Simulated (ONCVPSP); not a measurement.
# An ONCV potential for Fr, from input to tests

Task: generate the file, and judge it by its errors in other configurations, its logarithmic derivatives, its ghosts and its cutoff.

The numbers are computed with ONCVPSP 4.0.1 (LDA (Perdew-Wang 92), scalar-relativistic, spin-unpolarised reference atom).

### Step 1. Settings

Typed settings, in words:

| Property | Result |
| --- | --- |
| element | francium (Fr, Z = 87) |
| type | optimised norm-conserving Vanderbilt (ONCV) |
| frozen core | [Xe] 4f14 5d10 6s2 |
| valence charge | 7 |
| reference configuration | 6p6 7s1 |
| partial waves | 7s: rc 4.00 bohr, ncon 4, nbas 7, qcut 1.5 1/bohr, 3 projectors, debl 0.6 Ha; 6p: rc 3.25 bohr, ncon 3, nbas 7, qcut 4.8 1/bohr, 2 projectors, debl 1.3 Ha; d scattering state at 0.21 Ha: rc 3.70 bohr, ncon 4, nbas 7, qcut 2.3 1/bohr, 1 projector |
| local potential | polynomial inside 2.35 bohr (lpopt 4, dvloc0 -1 Ha) |
| core correction | Teter function, fcfact 5.75, rcfact 1.15 |

The nodes and maxima of the atom's own shells, from an earlier all-electron run, set the scale for the radii.

All-electron outer shells of the reference configuration (LDA (PZ), scalar-relativistic, ld1.x):

```csv
shell,level (eV),outermost node (bohr),outermost maximum (bohr)
6p,-12.34,1.01,1.93
7s,-2.34,2.12,4.52
7p,-0.65,2.80,6.83
6d,-0.31,1.29,4.36
```

### Step 2. The generation run

Fr.dat

```
# ATOM AND REFERENCE CONFIGURATION
# atsym  z   nc   nv     iexc    psfile
  Fr 87.00   14    2  -001012      upf
#
#   n    l    f
    1    0    2.00
    2    0    2.00
    2    1    6.00
    3    0    2.00
    3    1    6.00
    3    2   10.00
    4    0    2.00
    4    1    6.00
    4    2   10.00
    4    3   14.00
    5    0    2.00
    5    1    6.00
    5    2   10.00
    6    0    2.00
    6    1    6.00
    7    0    1.00
#
# PSEUDOPOTENTIAL AND OPTIMIZATION
# lmax
    2
#
#   l,   rc,      ep,       ncon, nbas, qcut
    0    4.00    0.00    4    7    1.50
    1    3.25    0.00    3    7    4.80
    2    3.70    0.21    4    7    2.30
#
# LOCAL POTENTIAL
# lloc, lpopt,  rc(5),   dvloc0
    4    4    2.35   -1.00
#
# VANDERBILT-KLEINMAN-BYLANDER PROJECTORs
# l, nproj, debl
    0    3    0.60
    1    2    1.30
    2    1    0.60
#
# MODEL CORE CHARGE
# icmod, fcfact, rcfact
    3    5.75    1.15
#
# LOG DERIVATIVE ANALYSIS
# epsh1, epsh2, depsh
   -2.00    5.00    0.02
#
# OUTPUT GRID
# rlmax, drl
    6.00    0.01
#
# TEST CONFIGURATIONS
# ncnf
    4
# nvcnf
#   n    l    f
    2
    6    1    6.00
    7    0    0.00
#
    2
    6    1    6.00
    7    0    0.50
#
    3
    6    1    6.00
    7    0    0.00
    7    1    1.00
#
    2
    6    1    5.00
    7    0    1.00
#
```

Started as:

```bash
oncvpsp.x < Fr.dat > Fr.out
```

The output, Fr.out (without the consistency checks and plot data):

```text
ONCVPSP  (Optimized Norm-Conservinng Vanderbilt PSeudopotential)
scalar-relativistic version 4.0.1

#   n    l    f        energy (Ha)
    1    0    2.00    -3.7242920E+03
    2    0    2.00    -6.8135802E+02
    2    1    6.00    -5.7592486E+02
    3    0    2.00    -1.6805730E+02
    3    1    6.00    -1.3836075E+02
    3    2   10.00    -1.1039120E+02
    4    0    2.00    -4.0627987E+01
    4    1    6.00    -3.0910567E+01
    4    2   10.00    -2.0401373E+01
    4    3   14.00    -8.9849141E+00
    5    0    2.00    -8.1556516E+00
    5    1    6.00    -5.2759525E+00
    5    2   10.00    -2.1205167E+00
    6    0    2.00    -1.0546508E+00
    6    1    6.00    -4.5346187E-01
    7    0    1.00    -8.5764143E-02

Reference configufation results
  iterations    24
  all-electron total energy (Ha)   -2.42460945D+04

Begin loop to  construct optimized pseudo wave functions
and semi-local pseudopoentials for all angular momenta

   Wellstate for l =  0  n =  8
     eigenvalue =   0.5142
     asymptotic potential =   1.0142
     half-point radius =  6.2708

   Wellstate for l =  0  n =  9
     eigenvalue =   1.1142
     asymptotic potential =   1.6142
     half-point radius =  6.7303

Calculating optimized projector #   1

 for l=   0

    Fraction of norm inside rc  0.241322
    Optimizing pswf for qcut=   1.50 a_B^-1,  ecut=   1.12 Ha
    Residual kinetic energy error=  4.38D-04 Ha

    Energy error per electron        Cutoff
         Ha          eV             Ha
         0.01000     0.27211        0.47
         0.00100     0.02721        0.93
         0.00010     0.00272        2.14
         0.00001     0.00027        4.67

Calculating optimized projector #   2

 for l=   0

    Fraction of norm inside rc  0.347323
    Optimizing pswf for qcut=   1.50 a_B^-1,  ecut=   1.12 Ha
    Residual kinetic energy error=  5.51D-02 Ha

    Energy error per electron        Cutoff
         Ha          eV             Ha
         0.01000     0.27211        2.17
         0.00100     0.02721        8.11
         0.00010     0.00272       10.85
         0.00001     0.00027       13.24

Calculating optimized projector #   3

 for l=   0

    Fraction of norm inside rc  0.223073
    Optimizing pswf for qcut=   1.50 a_B^-1,  ecut=   1.12 Ha
    Residual kinetic energy error=  2.38D-01 Ha

    Energy error per electron        Cutoff
         Ha          eV             Ha
         0.01000     0.27211        3.97
         0.00100     0.02721       10.69
         0.00010     0.00272       13.80
         0.00001     0.00027       16.14

   Wellstate for l =  1  n =  8
     eigenvalue =   0.8465
     asymptotic potential =   1.3465
     half-point radius =  6.0143

Calculating optimized projector #   1

 for l=   1

    Fraction of norm inside rc  0.890399
    Optimizing pswf for qcut=   4.80 a_B^-1,  ecut=  11.51 Ha
    Residual kinetic energy error=  2.19D-08 Ha

    Energy error per electron        Cutoff
         Ha          eV             Ha
         0.01000     0.27211        2.28
         0.00100     0.02721        4.16
         0.00010     0.00272        6.99
         0.00001     0.00027        8.52

Calculating optimized projector #   2

 for l=   1

    Fraction of norm inside rc  0.226244
    Optimizing pswf for qcut=   4.80 a_B^-1,  ecut=  11.51 Ha
    Residual kinetic energy error=  8.87D-08 Ha

    Energy error per electron        Cutoff
         Ha          eV             Ha
         0.01000     0.27211        2.66
         0.00100     0.02721        6.24
         0.00010     0.00272        8.21
         0.00001     0.00027        9.42

WARNING wellstate: moderately localized bound state found for n= 6 l=  2
WARNING scattering state with energy  0.05000000
WARNING will be used for the first projector

   Wellstate for l =  2  n =  6
     eigenvalue =   0.0500
     asymptotic potential =   0.5500
     half-point radius =  6.0407

Calculating optimized projector #   1

 for l=   2

    Fraction of norm inside rc  0.584153
    Optimizing pswf for qcut=   2.30 a_B^-1,  ecut=   2.64 Ha
    Residual kinetic energy error=  1.39D-03 Ha

    Energy error per electron        Cutoff
         Ha          eV             Ha
         0.01000     0.27211        1.83
         0.00100     0.02721        2.78
         0.00010     0.00272        8.15
         0.00001     0.00027       11.79

Construct Vanderbilt / Kleinmman-Bylander projectors

B matrix Hermiticity error, ll=   0
   1   2    1.9911E-05
   1   3   -3.5104E-05
   2   3    3.2421E-05

  Orthonormal projector coefficients -1.6877E+02  2.4462E+00  3.4825E-01

B matrix Hermiticity error, ll=   1
   1   2   -9.1679E-05

  Orthonormal projector coefficients  2.3171E+00  5.1128E-01

Model core correction analysis
  based on d2Exc/dn_idn_j

d2excae - all-electron derivatives

   -1.766456D-02   -3.988453D-03
   -3.986181D-03   -2.786200D-02

d2excps - pseudofunction derivatives with no core correction

   -2.613603D-02   -4.716068D-03
   -4.713852D-03   -2.818905D-02

rms 2nd derivative error    4.270005E-03

rmatch, rhocmatch    1.7741    1.0047

Teter function model core charge with specified parameters

d2excps - pseudofunction derivatives with core correction

   -2.101317D-02   -4.617714D-03
   -4.615466D-03   -2.818199D-02

rms 2nd derivative error    1.739798E-03

Pseudoatom total energy  -10.928570

Diagnostic tests using Vanderbilt-Kleinman-Bylander pseudopotentials
  1 or more projectors used as specified by nproj input data

   l    rcore       rmatch      e in        delta e   norm test  slope test

   0   4.0022977   4.1238161  -0.0857641  -0.0000000   1.0000097   1.0000071
   0   4.0022977   4.1238161   0.5142359  -0.0000001   0.9999335   0.9999335
   0   4.0022977   4.1238161   1.1142359   0.0000057   1.0000856   1.0000856

   1   3.2657132   3.3648674  -0.4534619  -0.0000006   1.0000528   1.0000537
   1   3.2657132   3.3648674   0.8465381   0.0000128   1.0000969   1.0000969

   2   3.7028459   3.8152723   0.0500000   0.0000002   1.0000004   1.0000004

 Testing for bound ghosts
   n   l    E NL Schr. Eq   E Basis Diag.   E Cutoff

       0                     -162.891574     16.23  WARNING - GHOST(-)
   1   0       -0.085764       -0.084130     16.23

   2   1       -0.453462       -0.453459     20.98

   3   2       -0.011462       -0.002932     13.38

 Testing for highly-localized positive-energy ghosts
       l    <radius>/rc     E Basis Diag.   E Cutoff

       0        0.304349        0.525805     16.23  WARNING - GHOST(+)

       0        0.927202        9.036914     16.23  WARNING - GHOST(+)

Test configuration 0

   n   l     f        eae           eps        diff
   1   0  2.0000-3724.29197302
   2   0  2.0000 -681.35802131
   2   1  6.0000 -575.92486358
   3   0  2.0000 -168.05729585
   3   1  6.0000 -138.36074999
   3   2 10.0000 -110.39120334
   4   0  2.0000  -40.62798694
   4   1  6.0000  -30.91056673
   4   2 10.0000  -20.40137329
   4   3 14.0000   -8.98491407
   5   0  2.0000   -8.15565158
   5   1  6.0000   -5.27595250
   5   2 10.0000   -2.12051675
   6   0  2.0000   -1.05465078
   6   1  6.0000   -0.45346187   -0.45346242   -5.50D-07
   7   0  1.0000   -0.08576414   -0.08576417   -3.11D-08

    Total energies and differences
      AE_ref= -2.42460945D+04  AE_tst= -2.42460945D+04  dif=  0.00D+00
      PS_ref= -1.09285699D+01  PS_tst= -1.09285699D+01  dif= -1.78D-15
      PSP excitation error=  1.78D-15

Test configuration 1

   n   l     f        eae           eps        diff
   1   0  2.0000-3724.48983433
   2   0  2.0000 -681.55584938
   2   1  6.0000 -576.12267043
   3   0  2.0000 -168.25515173
   3   1  6.0000 -138.55860141
   3   2 10.0000 -110.58905652
   4   0  2.0000  -40.82581375
   4   1  6.0000  -31.10838348
   4   2 10.0000  -20.59918182
   4   3 14.0000   -9.18271892
   5   0  2.0000   -8.35327223
   5   1  6.0000   -5.47349033
   5   2 10.0000   -2.31788009
   6   0  2.0000   -1.25127437
   6   1  6.0000   -0.64705608   -0.64510331    1.95D-03

    Total energies and differences
      AE_ref= -2.42460945D+04  AE_tst= -2.42459405D+04  dif=  1.54D-01
      PS_ref= -1.09285699D+01  PS_tst= -1.07746192D+01  dif=  1.54D-01
      PSP excitation error=  3.80D-05

Test configuration 2

   n   l     f        eae           eps        diff
   1   0  2.0000-3724.38524959
   2   0  2.0000 -681.45128609
   2   1  6.0000 -576.01812024
   3   0  2.0000 -168.15057185
   3   1  6.0000 -138.45402431
   3   2 10.0000 -110.48447826
   4   0  2.0000  -40.72125270
   4   1  6.0000  -31.00382879
   4   2 10.0000  -20.49463231
   4   3 14.0000   -9.07817176
   5   0  2.0000   -8.24884117
   5   1  6.0000   -5.36911110
   5   2 10.0000   -2.21360942
   6   0  2.0000   -1.14747195
   6   1  6.0000   -0.54515414   -0.54440813    7.46D-04
   7   0  0.5000   -0.15403059   -0.15399627    3.43D-05

    Total energies and differences
      AE_ref= -2.42460945D+04  AE_tst= -2.42460347D+04  dif=  5.98D-02
      PS_ref= -1.09285699D+01  PS_tst= -1.08688186D+01  dif=  5.98D-02
      PSP excitation error=  4.18D-06

Test configuration 3

   n   l     f        eae           eps        diff
   1   0  2.0000-3724.34718896
   2   0  2.0000 -681.41327317
   2   1  6.0000 -575.98008872
   3   0  2.0000 -168.11261595
   3   1  6.0000 -138.41606573
   3   2 10.0000 -110.44651986
   4   0  2.0000  -40.68331551
   4   1  6.0000  -30.96589023
   4   2 10.0000  -20.45669330
   4   3 14.0000   -9.04023436
   5   0  2.0000   -8.21088678
   5   1  6.0000   -5.33114066
   5   2 10.0000   -2.17561418
   6   0  2.0000   -1.10948568
   6   1  6.0000   -0.50635930   -0.50447016    1.89D-03
   7   1  1.0000   -0.04778555   -0.04776666    1.89D-05

    Total energies and differences
      AE_ref= -2.42460945D+04  AE_tst= -2.42460310D+04  dif=  6.35D-02
      PS_ref= -1.09285699D+01  PS_tst= -1.08650554D+01  dif=  6.35D-02
      PSP excitation error= -2.60D-06

Test configuration 4

   n   l     f        eae           eps        diff
   1   0  2.0000-3724.65543292
   2   0  2.0000 -681.71970065
   2   1  6.0000 -576.28670453
   3   0  2.0000 -168.41809506
   3   1  6.0000 -138.72155575
   3   2 10.0000 -110.75199993
   4   0  2.0000  -40.98805406
   4   1  6.0000  -31.27053986
   4   2 10.0000  -20.76124580
   4   3 14.0000   -9.34469956
   5   0  2.0000   -8.51338480
   5   1  6.0000   -5.63291876
   5   2 10.0000   -2.47507665
   6   0  2.0000   -1.38797272
   6   1  5.0000   -0.76321682   -0.76807242   -4.86D-03
   7   0  1.0000   -0.28271396   -0.28044226    2.27D-03

    Total energies and differences
      AE_ref= -2.42460945D+04  AE_tst= -2.42454901D+04  dif=  6.04D-01
      PS_ref= -1.09285699D+01  PS_tst= -1.03214642D+01  dif=  6.07D-01
      PSP excitation error= -2.73D-03
```

Wall time 10 s (1 thread, shared host).

The projector energies used in the d channel were 0.050 Ha; the program set a typed value aside.

All-electron and pseudo partial waves u(r) = r·R(r), from the program's wave files:

```
r (bohr)    6p AE   6p PS
   0.200   0.0676  0.0179
   0.400   0.0749  0.0701
   0.600  -0.3540  0.1527
   0.800  -0.3147  0.2583
   1.000  -0.0127  0.3765
   1.200   0.3086  0.4944
   1.400   0.5498  0.5987
   1.600   0.6954  0.6781
   1.800   0.7612  0.7252
   2.000   0.7695  0.7384
   2.200   0.7403  0.7208
   2.400   0.6889  0.6795
   2.600   0.6262  0.6229
   2.800   0.5597  0.5589
   3.000   0.4938  0.4937
   3.200   0.4314  0.4314
   3.400   0.3740  0.3740
   3.600   0.3223  0.3222
   3.800   0.2763  0.2763
   4.000   0.2360  0.2360
   4.200   0.2010  0.2010
   4.400   0.1707  0.1707
   4.600   0.1446  0.1446
   4.800   0.1223  0.1223
   5.000   0.1033  0.1033
   5.200   0.0871  0.0871
```

Densities times 4π (e/bohr³); a dash where the program caps the true core:

```
r (bohr)  pseudo valence  true core  model core
   0.200         0.04782          –       5.604
   0.600          0.3886          –       4.385
   1.000          0.8512          –       2.653
   1.400           1.099      4.077       1.206
   1.800          0.9779     0.9181      0.3895
   2.200          0.6507     0.2417     0.07956
   2.600          0.3542    0.06742    0.007488
   3.000          0.1751    0.01909   2.987e-05
   3.400         0.08686   0.005425   0.0001222
   3.800         0.04605   0.001543   2.419e-05
   4.200         0.02676  0.0004393   1.636e-06
   4.600         0.01701  0.0001256    4.62e-06
   5.000         0.01157  3.602e-05   1.794e-07
```

### Step 3. Transferability, from the output's test configurations

The tests as a table, with energies relative to 6p6 7s1.

| valence configuration | charge | ΔE all-electron (eV) | error AE − PS (meV) |
| --- | --- | --- | --- |
| 6p6 7s0 | +1 | 4.190 | +1.0 |
| 6p6 7s0.5 | +0.5 | 1.626 | +0.1 |
| 6p6 7s0 7p1 | 0 | 1.728 | -0.1 |
| 6p5 7s1 | +1 | 16.446 | -74 |

### Step 4. Does it scatter like the atom?

Taken from the files of the generation run. The phase is arctan(r·R′/R) of the radial function R, unwrapped, with energies in Ha. A pole is an energy at which the radial function vanishes at the test radius. The pseudo phase is shifted by a multiple of π to meet the all-electron one at the reference energy. Levels narrower than the energy grid can be missing from the poles. The last column is the largest difference on the grid between −0.5 and +0.5 Ha.

| channel | radius (bohr) | reference (Ha) | poles AE | poles PS | window around the reference with phases within 0.05 rad (Ha) | largest difference near zero (rad) |
| --- | --- | --- | --- | --- | --- | --- |
| s | 4.05 | -0.09 | -1.04, 0.56, 2.66 | 0.56, 2.72, 3.35 | -1.0 to 2.8 | 0.004 |
| p | 3.31 | -0.45 | -0.28, 2.09 | -0.28, 2.07, 4.16 | below 2.8 | 0.001 |
| d | 3.75 | 0.05 | 0.42, 2.31 | 0.41, 1.91, 3.73 | below 0.8 | 0.002 |

Phases (rad) along the scan:

```
E (Ha)     s AE     s PS    p AE    p PS
 -1.98    1.417   -1.719   1.370   1.370
 -1.62    1.393   -1.740   1.335   1.335
 -1.26    1.348   -1.772   1.271   1.271
 -0.90   -1.806   -1.829   1.090   1.090
 -0.54   -1.968   -1.974  -0.864  -0.864
 -0.18   -2.904   -2.905  -1.656  -1.657
  0.18   -4.476   -4.476  -1.906  -1.907
  0.54   -4.703   -4.703  -2.681  -2.682
  0.90   -4.841   -4.841  -4.215  -4.215
  1.26   -5.229   -5.227  -4.523  -4.524
  1.62   -7.447   -7.421  -4.632  -4.633
  1.98   -7.728   -7.710  -4.696  -4.699
  2.34   -7.809   -7.790  -4.747  -4.756
  2.70   -7.859   -7.848  -4.805  -4.834
  3.06   -7.906  -10.965  -4.899  -5.080
  3.42   -7.980  -11.001  -5.197  -7.430
  3.78   -8.260  -11.022  -7.071  -7.760
  4.14  -10.577  -11.041  -7.613  -7.851
  4.50  -10.862  -11.061  -7.729  -7.929
  4.86  -10.931  -11.085  -7.782  -8.103
```

### Step 5. Plane-wave cutoff and ghosts

From the same output: the cutoffs (Ha) at which the residual kinetic energy of the hardest occupied pseudo-wave falls to 1 and 0.1 mHa per electron are 4.2 Ha and 7.0 Ha.

The program's own ghost test: GHOST(-) flagged for s at -4432.5 eV; GHOST(+) flagged for s at 14.3 eV, s at 245.9 eV.

Cutoff (Ha) at which the first wave of each channel reaches a given error (Ha per electron):

```
  error    s    p     d
1.0e-02  0.5  2.3   1.8
3.2e-03  0.7  2.8   2.3
1.0e-03  0.9  4.2   2.8
3.2e-04  1.3  6.1   4.3
1.0e-04  2.1  7.0   8.2
3.2e-05  3.0  7.9  10.6
1.0e-05  4.7  8.5  11.8
```

### Step 6. Results

```
                                                quantity                    value
  cutoffs for 1 and 0.1 mHa per electron, occupied waves        4.2 Ha and 7.0 Ha
                                            bound ghosts         s at -4432.51 eV
                                          GHOST(+) flags  s at 14 eV, s at 246 eV
                            largest test error (AE − PS)     -74 meV, for 6p5 7s1
largest phase difference near zero energy, channels read                0.004 rad
 rms error of d²Exc/dn², without and with the model core        4.27 and 1.74 mHa
                 projector energies reset by the program              d: 0.050 Ha
```

In words: A bound ghost (s) makes it unfit for use: electrons can fall into a state that the atom doesn't have. By total energies transferability is fair: the largest error is 74 meV on 16.4 eV, for 6p5 7s1. It counts as soft on the atom at that tolerance, with 4.2 Ha needed at the looser tolerance. At the looser tolerance the 6p wave is the slowest; 7s needs 1 Ha. Near zero energy the phases of the channels with partial waves agree within 0.004 rad. The program also flags highly localised states, GHOST(+) (s). These are tests on the free atom; a crystal test is still owed.
